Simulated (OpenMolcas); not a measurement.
# SnNH2F (SMILES [NH2][Sn][F]), step by step, part 2 of 2

OpenMolcas 26.06. Earlier steps stand in the parts before.

## Step 5: The vertical excitations at CASSCF(4,3)/ANO-RCC-VDZ (DKH2, 3 states averaged) (run 18)

The input, step18.input:

```
&GATEWAY
BasisSet
N.ANO-RCC-VDZ....
N1 -0.302900 0.495500 -0.393300 angstrom
End of Basis
BasisSet
Sn.ANO-RCC-VDZ....
Sn2 0.338900 -0.053700 1.423200 angstrom
End of Basis
BasisSet
F.ANO-RCC-VDZ....
F3 0.966900 -1.775900 0.754300 angstrom
End of Basis
BasisSet
H.ANO-RCC-VDZ....
H4 -0.746800 1.369300 -0.629100 angstrom
H5 -0.206200 -0.108900 -1.196600 angstrom
End of Basis
&SEWARD
Relativistic
R02E00
&RASSCF
FileOrb
$CurrDir/step2.RasOrb
Spin
1
Nactel
4 0 0
Inactive
32
Ras2
3
CIRoot
3 3 1
OrbListing
Nothing
OrbAppear
Compact
&RASSI
NrOfJobIphs
1 all
```

Command:

```
$ export MOLCAS_MEM=1860
$ pymolcas step18.input > step18.log
```

Output:

```text
--- Start Module: gateway ---

                                              &GATEWAY

                       available to each process: 1.9 GB of memory, 1 thread

++    Symmetry information:
      ---------------------

                    Character Table for C1

                             E
                    a        1  x, y, xy, Rz, z, xz, Ry, yz, Rx, I
--

++    Basis set information:
      ----------------------

      Basis set label: N.ANO-RCC...3S2P.

      Electronic valence basis set:
      ------------------
      Associated Effective Charge   7.000000 au
      Associated Actual Charge      7.000000 au
      Nuclear Model: Point charge

      Shell  nPrim  nBasis  Cartesian Spherical Contaminant
         s      14       3        X
         p       9       2        X

      Basis set label: SN.ANO-RCC...6S5P2D.

      Electronic valence basis set:
      ------------------
      Associated Effective Charge  50.000000 au
      Associated Actual Charge     50.000000 au
      Nuclear Model: Point charge

      Shell  nPrim  nBasis  Cartesian Spherical Contaminant
         s      22       6        X
         p      19       5        X
         d      13       2                 X

      Basis set label: F.ANO-RCC...3S2P.

      Electronic valence basis set:
      ------------------
      Associated Effective Charge   9.000000 au
      Associated Actual Charge      9.000000 au
      Nuclear Model: Point charge

      Shell  nPrim  nBasis  Cartesian Spherical Contaminant
         s      14       3        X
         p       9       2        X

      Basis set label: H.ANO-RCC...2S.

      Electronic valence basis set:
      ------------------
      Associated Effective Charge   1.000000 au
      Associated Actual Charge      1.000000 au
      Nuclear Model: Point charge

      Shell  nPrim  nBasis  Cartesian Spherical Contaminant
         s       8       2        X
--

++    Molecular structure info:
      -------------------------

                    ************************************************
                    **** Cartesian Coordinates / bohr, angstrom ****
                    ************************************************

     Center  Label                x              y              z                     x              y              z
        1      N1              -0.572398       0.936359      -0.743229             -0.302900       0.495500      -0.393300
        2      SN2              0.640428      -0.101478       2.689458              0.338900      -0.053700       1.423200
        3      F3               1.827176      -3.355965       1.425420              0.966900      -1.775900       0.754300
        4      H4              -1.411247       2.587602      -1.188827             -0.746800       1.369300      -0.629100
        5      H5              -0.389662      -0.205791      -2.261246             -0.206200      -0.108900      -1.196600

                    ***************************************
                    *    InterNuclear Distances / bohr    *
                    ***************************************

               1 N1            2 SN2           3 F3            4 H4            5 H5
    1 N1       0.000000
    2 SN2      3.785683        0.000000
    3 F3       5.374481        3.687525        0.000000
    4 H4       1.904948        5.146030        7.255871        0.000000
    5 H5       1.908475        5.057810        5.331930        3.161766        0.000000

                    *******************************************
                    *    InterNuclear Distances / angstrom    *
                    *******************************************

               1 N1            2 SN2           3 F3            4 H4            5 H5
    1 N1       0.000000
    2 SN2      2.003297        0.000000
    3 F3       2.844053        1.951354        0.000000
    4 H4       1.008055        2.723162        3.839641        0.000000
    5 H5       1.009921        2.676478        2.821536        1.673135        0.000000

                    **************************************
                    *    Valence Bond Angles / degree    *
                    **************************************
                          Atom centers                 Phi
                      4 H4       1 N1       5 H5       112.02
--

            Nuclear Potential Energy            256.39772696 au

--- Stop Module: gateway /rc=_RC_ALL_IS_WELL_ ---

--- Start Module: seward ---

                                              &SEWARD

                       available to each process: 1.9 GB of memory, 1 thread

               SEWARD will generate:
                  Multipole Moment integrals up to order  2
                  Kinetic Energy integrals
                  Nuclear Attraction integrals (point charge)
                  One-Electron Hamiltonian integrals
                  Velocity integrals
                  Relativistic Douglas-Kroll-Hess integrals:
                    - Parametrization         : EXP
                    - DKH order of Hamiltonian: 2
                    - DKH order of Properties : 0
                         - multipole moment operators
                         - electric potential operators
                         - contact operators
                  Orbital angular momentum around (  0.6563  -0.3900   2.1667 )
                  Velocity quadrupole around (  0.6563  -0.3900   2.1667 )
                  Atomic mean-field integrals
                  Two-Electron Repulsion integrals

                   Integrals are discarded if absolute value <: 1.00E-14
                   Integral cutoff threshold is set to       <: 1.00E-16

[... 30 lines left out ...]
      Nuclear repulsion energy =  256.39772696
[... 40 lines left out ...]
      weights                                0.333 0.333 0.333
[... 27 lines left out ...]
                                         RASSCF iterations: Energy and convergence statistics
[... 10 lines left out ...]
      No convergence after200 iterations
[... 7 lines left out ...]
      Note: transformation to natural orbitals
[... 2 lines left out ...]
      printout of CI-coefficients larger than  0.05 for root  1
      energy=   -6327.682039
      conf/sym  111     Coeff  Weight
[... 4 lines left out ...]
      printout of CI-coefficients larger than  0.05 for root  2
      energy=   -6327.488581
      conf/sym  111     Coeff  Weight
[... 5 lines left out ...]
      printout of CI-coefficients larger than  0.05 for root  3
      energy=   -6327.431436
      conf/sym  111     Coeff  Weight
[... 7 lines left out ...]
      Natural orbitals and occupation numbers for root  1
[... 2 lines left out ...]
      Natural orbitals and occupation numbers for root  2
[... 2 lines left out ...]
      Natural orbitals and occupation numbers for root  3
[... 3 lines left out ...]
      *                                                    Final results                                                     *
[... 2 lines left out ...]
++    Final optimization conditions:
[... 3 lines left out ...]
      RASSCF energy for state  3                  -6327.43143572
[... 9 lines left out ...]
      Final state energy(ies):
[... 2 lines left out ...]
::    RASSCF root number  1 Total energy:  -6327.68203921
::    RASSCF root number  2 Total energy:  -6327.48858083
::    RASSCF root number  3 Total energy:  -6327.43143572
      Von Neumann Entropy (Root   1) =  0.06114
[... 28 lines left out ...]
      Dipole Moment (debye):
[... 70 lines left out ...]
      Von Neumann Entropy (Root   2) =  0.81923
[... 28 lines left out ...]
      Dipole Moment (debye):
[... 17 lines left out ...]
++    Static properties:
      ------------------

      LoProp Charges per center

                   N1       SN2      F3       H4       H5
      Nuclear      7.0000  50.0000   9.0000   1.0000   1.0000
      Electronic  -7.3270 -49.4240  -9.7080  -0.7684  -0.7725

      Total       -0.3270   0.5760  -0.7080   0.2316   0.2275
--

      Natural Bond Order analysis for root number:  2

++    Natural Bond Order analysis
      ---------------------------
      Based on LoProp computed density
      -------------------------------------------------------------------------------------
      Atom A       Atom B       Bond Order
      -------------------------------------------------------------------------------------
      NBO located      0.999 non-bonded electrons on atom N1
      NBO located      0.990 non-bonded electrons on atom SN2
      NBO located      0.994 non-bonded electrons on atom SN2
      NBO located      0.995 non-bonded electrons on atom SN2
      NBO located      0.995 non-bonded electrons on atom SN2
      NBO located      0.996 non-bonded electrons on atom SN2
      NBO located      0.997 non-bonded electrons on atom SN2
      NBO located      0.997 non-bonded electrons on atom SN2
      NBO located      0.998 non-bonded electrons on atom SN2
      NBO located      0.999 non-bonded electrons on atom SN2
      NBO located      0.999 non-bonded electrons on atom SN2
      NBO located      1.000 non-bonded electrons on atom SN2
      NBO located      1.000 non-bonded electrons on atom SN2
      NBO located      1.000 non-bonded electrons on atom SN2
      NBO located      1.000 non-bonded electrons on atom SN2
      NBO located      1.000 non-bonded electrons on atom SN2
      NBO located      1.000 non-bonded electrons on atom SN2
      NBO located      1.000 non-bonded electrons on atom SN2
      NBO located      1.000 non-bonded electrons on atom SN2
      NBO located      1.000 non-bonded electrons on atom SN2
      NBO located      1.000 non-bonded electrons on atom SN2
      NBO located      1.000 non-bonded electrons on atom SN2
      NBO located      1.000 non-bonded electrons on atom SN2
      NBO located      1.000 non-bonded electrons on atom SN2
      NBO located      0.902 non-bonded electrons on atom F3
      NBO located      1.010 non-bonded electrons on atom F3
      NBO located      1.000 non-bonded electrons on atom F3
      NBO located      0.990 non-bonded electrons on atom F3
      NBO located      0.996 non-bonded electrons on atom F3
      The remaining    5.465 electrons are to be considered as diffuse
--

--

      Von Neumann Entropy (Root   3) =  0.98581

      Mulliken population analysis for root number:  3
      -----------------------------------------------

++    Molecular charges:
      ------------------

      Mulliken charges per centre
      ---------------------------

                N1      SN2     F3      H4      H5
      Total    8.0681 49.1664  9.3205  0.7264  0.7186

      N-E     -1.0681  0.8336 -0.3205  0.2736  0.2814

      Total electronic charge=   68.000000

      Total            charge=   -0.000000
--

      Expectation values of various properties for root number:  3
      -----------------------------------------------------------

++    Molecular properties:
      ---------------------

      Charge (e):
                      =   -0.0000
      Dipole Moment (debye):
      Origin of the operator (angstrom)=    0.3473   -0.2064    1.1466
                   X=  4.7214E-01               Y=  8.0536E-01               Z=  2.4320E-01           Total=  9.6471E-01
      Quadrupole Moment (debye*angstrom):
      Origin of the operator (angstrom)=    0.3473   -0.2064    1.1466
                  XX= -4.1472E+01              XY= -1.8151E+00              XZ=  1.9676E+00              YY= -3.9176E+01
                  YZ= -2.9500E-01              ZZ= -3.6354E+01
      In traceless form (debye*angstrom)
                  XX= -3.7075E+00              XY= -2.7227E+00              XZ=  2.9514E+00              YY= -2.6249E-01
                  YZ= -4.4250E-01              ZZ=  3.9700E+00
--

      LoProp population analysis for root number:  3
      -----------------------------------------------

++    LoProp analysis:
      ----------------

++    Static properties:
      ------------------

      LoProp Charges per center

                   N1       SN2      F3       H4       H5
      Nuclear      7.0000  50.0000   9.0000   1.0000   1.0000
      Electronic  -7.8375 -49.3764  -9.2606  -0.7647  -0.7608

      Total       -0.8375   0.6236  -0.2606   0.2353   0.2392
--

      Natural Bond Order analysis for root number:  3

++    Natural Bond Order analysis
      ---------------------------
      Based on LoProp computed density
      -------------------------------------------------------------------------------------
      Atom A       Atom B       Bond Order
      -------------------------------------------------------------------------------------
      NBO located      0.998 non-bonded electrons on atom N1
      NBO located      0.983 non-bonded electrons on atom SN2
      NBO located      1.010 non-bonded electrons on atom SN2
      NBO located      0.992 non-bonded electrons on atom SN2
      NBO located      0.994 non-bonded electrons on atom SN2
      NBO located      0.996 non-bonded electrons on atom SN2
      NBO located      0.996 non-bonded electrons on atom SN2
      NBO located      0.996 non-bonded electrons on atom SN2
      NBO located      0.998 non-bonded electrons on atom SN2
      NBO located      0.998 non-bonded electrons on atom SN2
      NBO located      0.999 non-bonded electrons on atom SN2
      NBO located      1.000 non-bonded electrons on atom SN2
      NBO located      1.000 non-bonded electrons on atom SN2
      NBO located      1.000 non-bonded electrons on atom SN2
      NBO located      1.000 non-bonded electrons on atom SN2
      NBO located      1.000 non-bonded electrons on atom SN2
      NBO located      1.000 non-bonded electrons on atom SN2
      NBO located      1.000 non-bonded electrons on atom SN2
      NBO located      1.000 non-bonded electrons on atom SN2
      NBO located      1.000 non-bonded electrons on atom SN2
      NBO located      1.000 non-bonded electrons on atom SN2
      NBO located      1.000 non-bonded electrons on atom SN2
      NBO located      1.000 non-bonded electrons on atom SN2
      NBO located      1.000 non-bonded electrons on atom SN2
      NBO located      1.000 non-bonded electrons on atom SN2
      NBO located      1.000 non-bonded electrons on atom F3
      NBO located      0.998 non-bonded electrons on atom F3
      NBO located      0.935 non-bonded electrons on atom F3
      The remaining    6.645 electrons are to be considered as diffuse
--

--

      Average orbitals are written to the RASORB file
      Natural orbitals for root   1 are written to the RASORB.1 file
      Natural orbitals for root   2 are written to the RASORB.2 file
      Natural orbitals for root   3 are written to the RASORB.3 file
      Spin density orbitals for root   1 are written to the SPDORB.1 file
      Spin density orbitals for root   2 are written to the SPDORB.2 file
      Spin density orbitals for root   3 are written to the SPDORB.3 file

--- Stop Module: rasscf /rc=_RC_NOT_CONVERGED_ ---
           step18.RasOrb.2 step18.RasOrb.3 step18.rasscf.h5 step18.SpdOrb.1 step18.SpdOrb.2 step18.SpdOrb.3 xmldump
--- Module rasscf spent 23 seconds ---

.#######################.
.# Convergence problem #.
.#######################.

    Timing: Wall=29.79 User=24.45 System=4.17
```

Run time: 30 s. Hardware: 1 thread of AMD EPYC 7R43 (Zen 3), shared host; peak memory 0.42 GiB.

The run stopped without converging.

## Step 6: Overview of the runs

```csv
run,level,swaps,task,partner,energy (Eh),wall time
1,HF/ANO-RCC-MB (DKH2),–,energy,base,-6327.550172,5.4 s
2,"CASSCF(4,3)/ANO-RCC-VDZ (DKH2, 3 states averaged)",1,excited,base,-6327.677624,17 s
3,"MC-PDFT[ftrevPBE](4,3)/ANO-RCC-VDZ (DKH2, hybrid share 0.25, 3 states averaged)",0,excited,base,not converged,27 s
4,"CASPT2[IPEA 0](4,3)/ANO-RCC-VDZ (DKH2, RICD fitting, ipea shift 0 Eh, pt2 variant XMS, 3 states averaged, root 3)",0,optimise,base,not converged,9.2 min
5,"CASSCF(4,3)/ANO-RCC-VDZ (DKH2, 3 states averaged, root 2)",0,optimise,base,not converged,31 s
6,"CASPT2(4,3)/ANO-RCC-VDZ (DKH2, ipea shift 0.25 Eh, pt2 variant XMS, 3 states averaged)",0,excited,base,not converged,31 s
7,"CASSCF(4,3)/ANO-RCC-VDZ (DKH2, 3 states averaged, root 1)",0,gradient,base,not converged,30 s
8,"CASPT2[IPEA 0.15](4,3)/ANO-RCC-VDZ (DKH2, ipea shift 0.15 Eh, pt2 variant SS, 3 states averaged, second multiplicity 3)",0,spin-orbit,base,not converged,29 s
9,"CASPT2[IPEA 0](4,3)/ANO-RCC-VDZ (DKH2, ipea shift 0 Eh, pt2 variant RMS, 5 states averaged, sigma2 shift 0.3)",0,excited,base,not converged,38 s
10,"PC-NEVPT2(4,3)/ANO-RCC-VDZ (DKH2, pt2 variant QD-PC-NEVPT2, 3 states averaged)",0,excited,base,not converged,29 s
11,"MC-PDFT[ftPBE](4,3)/ANO-RCC-VDZ (DKH2, 3 states averaged)",0,excited,base,not converged,29 s
12,"CASPT2[IPEA 0.15](3,3)/ANO-RCC-VDZ (DKH2, ipea shift 0.15 Eh, pt2 variant SS, real shift 0.2 Eh)",0,energy,cation,-6327.623858,9.3 s
13,"CASPT2[IPEA 0.1](4,3)/ANO-RCC-VDZ (DKH2, ipea shift 0.1 Eh, pt2 variant SS, real shift 0.1 Eh)",0,energy,rattled,-6327.979710,12 s
14,"CASSCF(4,3)/ANO-RCC-VDZ (DKH2)",0,frequencies,base,-6327.707446,8.8 min
15,"CASPT2[IPEA 0](4,3)/ANO-RCC-VDZ (DKH2, ipea shift 0 Eh, pt2 variant RMS, real shift 0.3 Eh, 3 states averaged)",0,excited,base,not converged,31 s
16,"CASPT2(4,3)/ANO-RCC-VDZ (DKH2, ipea shift 0.25 Eh, pt2 variant RMS, 3 states averaged)",0,excited,base,not converged,31 s
17,"CASPT2[IPEA 0.15](4,3)/ANO-RCC-VDZ (DKH2, ipea shift 0.15 Eh, pt2 variant SS, 3 states averaged, second multiplicity 3)",0,spin-orbit,base,not converged,30 s
18,"CASSCF(4,3)/ANO-RCC-VDZ (DKH2, 3 states averaged)",0,excited,base,not converged,30 s
```

## Step 7: Outcome

What follows sums up all 2 parts.

| quantity | value |
| --- | --- |
| run 14, CASSCF(4,3)/ANO-RCC-VDZ: total energy | -6327.70745 Eh |
| run 14, CASSCF(4,3)/ANO-RCC-VDZ: dipole moment (CASSCF density) | 4.46 D |
| run 14, CASSCF(4,3)/ANO-RCC-VDZ: lowest harmonic wavenumber | 208 cm⁻¹ |
| run 14, CASSCF(4,3)/ANO-RCC-VDZ: highest harmonic wavenumber | 3764 cm⁻¹ |

What this shows: In run 1 the basis is minimal, so the values are rough. All runs together took 25 min, the longest 9.2 min. 13 of the 18 runs did not end normally.
